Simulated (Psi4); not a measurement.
# DSD-PBEP86/def2-SVP (density fitting for correlation) run of AlGeH4Cl (SMILES [Cl][AlH][GeH3])

Aim: the vertical singlet–triplet gap of AlGeH4Cl at DSD-PBEP86/def2-SVP (density fitting for correlation), from 2 runs. 

The calculation is run with Psi4 1.11.

## Step 1: The structure to begin with

AlGeH4Cl: 7 atoms, total charge 0, spin state singlet. SMILES: `[Cl][AlH][GeH3]`. The shape is that of a PBE0-D4/def2-TZVP optimisation.

Bond lengths: Cl1–Al2 2.102 Å, Al2–Ge3 2.467 Å, Al2–H4 1.580 Å, Ge3–H5 1.540 Å, Ge3–H6 1.540 Å, Ge3–H7 1.540 Å. Angles: Cl1–Al2–Ge3 116.8°, Cl1–Al2–H4 116.5°, Ge3–Al2–H4 126.7°, Al2–Ge3–H5 111.0°, Al2–Ge3–H6 111.0°, Al2–Ge3–H7 112.3°, H5–Ge3–H6 107.2°, H5–Ge3–H7 107.6°, H6–Ge3–H7 107.6°.

## Step 2: The energy at DSD-PBEP86/def2-SVP (density fitting for correlation)

Contents of job.py:

```python
import psi4

psi4.set_memory(2200000000)
psi4.set_num_threads(1)
psi4.set_output_file('alclgeh4.out', False)

mol = psi4.geometry("""
0 1
Cl    -2.499300    -1.527200    -0.126900
Al    -0.425400    -1.314700     0.144500
Ge     0.501100     0.959800    -0.093300
H      0.379500    -2.632000     0.480000
H      0.225700     1.522500    -1.499900
H     -0.144000     1.926400     0.916800
H      2.023700     0.997300     0.133100
symmetry c1
no_reorient
no_com
""")

psi4.set_options({
    'basis': 'def2-SVP',
    'reference': 'rks',
    'puream': True,
    'e_convergence': 1e-09,
    'd_convergence': 1e-08,
    'scf_type': 'pk',
    'dft_radial_points': 99,
    'dft_spherical_points': 590,
    'num_frozen_docc': 19,
})

result, w = psi4.energy('dsd-pbep86', molecule=mol, return_wfn=True)
print(f'dsd-pbep86 energy: {result:.10f} Eh')
for k, v in sorted(psi4.core.scalar_variables().items()):
    print(f'{k:45s} {v:18.10f}')
```

Run with:

```bash
$ python job.py
```

alclgeh4.out:

```text
[...]
  Running in c1 symmetry.
[...]
  Nuclear repulsion =  276.638620203239896
[...]
  Multiplicity = 1
[...]
  Nalpha       = 33
  Nbeta        = 33
[...]
    Number of basis functions: 88
[...]
   @RKS iter   1: -2778.60605210729500   -2.74174e+00   2.54386e-02 DIIS/ADIIS
[...]
   @RKS iter  11: -2779.92879637816623    0.00000e+00   2.68443e-09 DIIS
[...]
    Orbital Energies [Eh]
    ---------------------
    Doubly Occupied:
       1A   -402.923487     2A   -103.628155     3A    -57.643534
       4A    -51.298211     5A    -45.542922     6A    -45.542764
       7A    -45.542735     8A    -10.165596     9A     -7.736326
      10A     -7.734004    11A     -7.733497    12A     -6.846073
      13A     -4.889969    14A     -4.889865    15A     -4.889652
      16A     -4.670346    17A     -3.069097    18A     -3.066030
      19A     -3.063696    20A     -1.483625    21A     -1.483611
      22A     -1.481685    23A     -1.480381    24A     -1.480350
      25A     -0.986395    26A     -0.675390    27A     -0.527217
      28A     -0.448512    29A     -0.433837    30A     -0.426707
      31A     -0.423375    32A     -0.423362    33A     -0.347553
[...]
  @RKS Final Energy: -2779.92879637816623
   => Energetics <=
    Nuclear Repulsion Energy =            276.6386202032398955
    One-Electron Energy =               -4421.7334335600471604
    Two-Electron Energy =                1401.3017204119885264
    DFT Exchange-Correlation Energy =     -36.1357034333477642
    Empirical Dispersion Energy =           0.0000000000000000
    VV10 Nonlocal Energy =                  0.0000000000000000
    Total Energy =                      -2779.9287963781662256
[...]
 Multipole Moments:
 ------------------------------------------------------------------------------------
     Multipole            Electronic (a.u.)      Nuclear  (a.u.)        Total (a.u.)
 ------------------------------------------------------------------------------------
 L = 1.  Multiply by 2.5417464519 to convert [e a0] to [Debye]
 Dipole X            :         56.2172755          -55.7435192            0.4737563
 Dipole Y            :         19.8848169          -19.8906903           -0.0058734
 Dipole Z            :          6.1834370           -6.1121302            0.0713068
 Magnitude           :                                                    0.4791286
[...]
```

The script printed:

```text
dsd-pbep86 energy: -2780.1557975683 Eh
CURRENT ENERGY                                  -2780.1557975683
CURRENT REFERENCE ENERGY                        -2779.9287963782
DD SOLVATION ENERGY                                 0.0000000000
DFT FUNCTIONAL TOTAL ENERGY                     -2779.9287963782
DFT TOTAL ENERGY                                -2780.1557975683
DFT VV10 ENERGY                                     0.0000000000
DFT XC ENERGY                                     -36.1357034333
DOUBLE-HYBRID CORRECTION ENERGY                    -0.2270011901
DSD-PBEP86 DOUBLE-HYBRID CORRECTION ENERGY         -0.2270011901
DSD-PBEP86 TOTAL ENERGY                         -2780.1557975683
GRID ELECTRONS ALPHA                               32.9999993695
GRID ELECTRONS BETA                                32.9999993695
GRID ELECTRONS TOTAL                               65.9999987390
NUCLEAR REPULSION ENERGY                          276.6386202032
ONE-ELECTRON ENERGY                             -4421.7334335600
PCM POLARIZATION ENERGY                             0.0000000000
PE ENERGY                                           0.0000000000
SCF ITERATION ENERGY                            -2779.9287963782
SCF ITERATIONS                                     11.0000000000
SCF TOTAL ENERGY                                -2779.9287963782
TWO-ELECTRON ENERGY                              1401.3017204120
XC GRID RADIAL POINTS                              99.0000000000
XC GRID SPHERICAL POINTS                          590.0000000000
XC GRID TOTAL POINTS                           387703.0000000000
```

Run time: 13 s. Hardware: 1 thread of Intel Xeon Platinum 8259CL at 2.50GHz (Skylake/Cascade Lake), shared host; peak memory 1 GiB.

## Step 3: The triplet

Contents of job.json:

```json
{
  "schema_name": "qcschema_input",
  "schema_version": 1,
  "molecule": {
    "schema_name": "qcschema_molecule",
    "schema_version": 2,
    "symbols": ["Cl", "Al", "Ge", "H", "H", "H", "H"],
    "geometry": [-4.7229925, -2.88598974, -0.23980625, -0.80388949, -2.48442294, 0.27306543, 0.94694176, 1.81375913, -0.17631145, 0.71715106, -4.97375916, 0.90706854, 0.42651119, 2.87710802, -2.83440021, -0.27212056, 3.64036841, 1.73250091, 3.82423876, 1.88462386, 0.25152255],
    "molecular_charge": 0,
    "molecular_multiplicity": 3,
    "fix_symmetry": "c1"
  },
  "driver": "energy",
  "model": {
    "method": "dsd-pbep86",
    "basis": "def2-SVP"
  },
  "keywords": {
    "reference": "uks",
    "puream": true,
    "e_convergence": 1e-09,
    "d_convergence": 1e-08,
    "scf_type": "pk",
    "dft_radial_points": 99,
    "dft_spherical_points": 590,
    "num_frozen_docc": 19,
    "maxiter": 100
  }
}
```

Run with:

```bash
$ psi4 --qcschema job.json -n 1 --memory 2200MB
```

stdout:

```text
[...]
  Running in c1 symmetry.
[...]
  Nuclear repulsion =  276.638620393276597
[...]
  Multiplicity = 3
[...]
  Nalpha       = 34
  Nbeta        = 32
[...]
    Number of basis functions: 88
[...]
   @UKS iter   1: -2778.34630255701813   -2.48199e+00   2.56055e-02 DIIS/ADIIS
[...]
   @UKS iter  18: -2779.77480426866532   -1.13687e-11   7.85687e-09 DIIS
[...]
   @S^2 Observed:                2.005570332E+00
[...]
    Orbital Energies [Eh]
    ---------------------
    Alpha Occupied:
       1A   -402.992551     2A   -103.618065     3A    -57.628835
       4A    -51.366018     5A    -45.612767     6A    -45.609939
       7A    -45.609777     8A    -10.155123     9A     -7.726333
      10A     -7.723745    11A     -7.723517    12A     -6.915960
      13A     -4.965957    14A     -4.956776    15A     -4.956130
      16A     -4.658769    17A     -3.059025    18A     -3.057829
      19A     -3.052564    20A     -1.556296    21A     -1.555257
      22A     -1.553696    23A     -1.546731    24A     -1.546498
      25A     -0.977508    26A     -0.743787    27A     -0.544659
      28A     -0.484552    29A     -0.483687    30A     -0.444207
      31A     -0.440998    32A     -0.420086    33A     -0.393612
      34A     -0.191659
[...]
  @UKS Final Energy: -2779.77480426866532
   => Energetics <=
    Nuclear Repulsion Energy =            276.6386203932765966
    One-Electron Energy =               -4419.7367996693774330
    Two-Electron Energy =                1399.4436642668445074
    DFT Exchange-Correlation Energy =     -36.1202892594081462
    Empirical Dispersion Energy =           0.0000000000000000
    VV10 Nonlocal Energy =                  0.0000000000000000
    Total Energy =                      -2779.7748042686653207
[...]
 Multipole Moments:
 ------------------------------------------------------------------------------------
     Multipole            Electronic (a.u.)      Nuclear  (a.u.)        Total (a.u.)
 ------------------------------------------------------------------------------------
 L = 1.  Multiply by 2.5417464519 to convert [e a0] to [Debye]
 Dipole X            :          3.8528862           -2.8520298            1.0008565
 Dipole Y            :          6.7055173           -5.5384973            1.1670199
 Dipole Z            :         -0.5347955            0.4896396           -0.0451559
 Magnitude           :                                                    1.5380794
[...]
```

The result, in JSON:

```text
{
 "driver": "energy",
 "model": {
  "method": "dsd-pbep86",
  "basis": "def2-SVP"
 },
 "success": true,
 "return_result": -2779.997243117173,
 "properties": {
  "calcinfo_nbasis": 88,
  "calcinfo_nmo": 88,
  "calcinfo_nalpha": 34,
  "calcinfo_nbeta": 32,
  "calcinfo_natom": 7,
  "nuclear_repulsion_energy": 276.6386203932766,
  "return_energy": -2779.997243117173,
  "scf_one_electron_energy": -4419.736799669377,
  "scf_two_electron_energy": 1399.4436642668445,
  "scf_xc_energy": -36.120289259408146,
  "scf_dipole_moment": [1.0008564765366845, 1.1670199137162092, -0.04515585124195337],
  "scf_total_energy": -2779.7748042686653,
  "scf_iterations": 18
 }
}
```

Wall time 25 s (1 thread of Intel Xeon Platinum 8259CL at 2.50GHz (Skylake/Cascade Lake), shared host); peak memory 1 GiB.

## Step 4: What came out

Level: DSD-PBEP86/def2-SVP (density fitting for correlation), 19 core orbitals frozen.

| quantity | value |
| --- | --- |
| singlet: total energy | -2780.15580 Eh |
| singlet: HOMO energy (SCF part's orbitals) | -9.46 eV |
| singlet: LUMO energy (SCF part's orbitals) | -0.26 eV |
| singlet: HOMO–LUMO gap (SCF part's orbitals) | 9.20 eV |
| triplet: total energy | -2779.99724 Eh |
| triplet: HOMO energy (SCF part's orbitals) (highest over α and β) | -5.22 eV |
| triplet: LUMO energy (SCF part's orbitals) (lowest over α and β) | -4.21 eV |
| triplet: ⟨S²⟩ | 2.006 |
| vertical energy of the triplet above the singlet | 4.314 eV |

In words: At this shape the triplet lies 4.31 eV (416 kJ/mol) above the singlet.
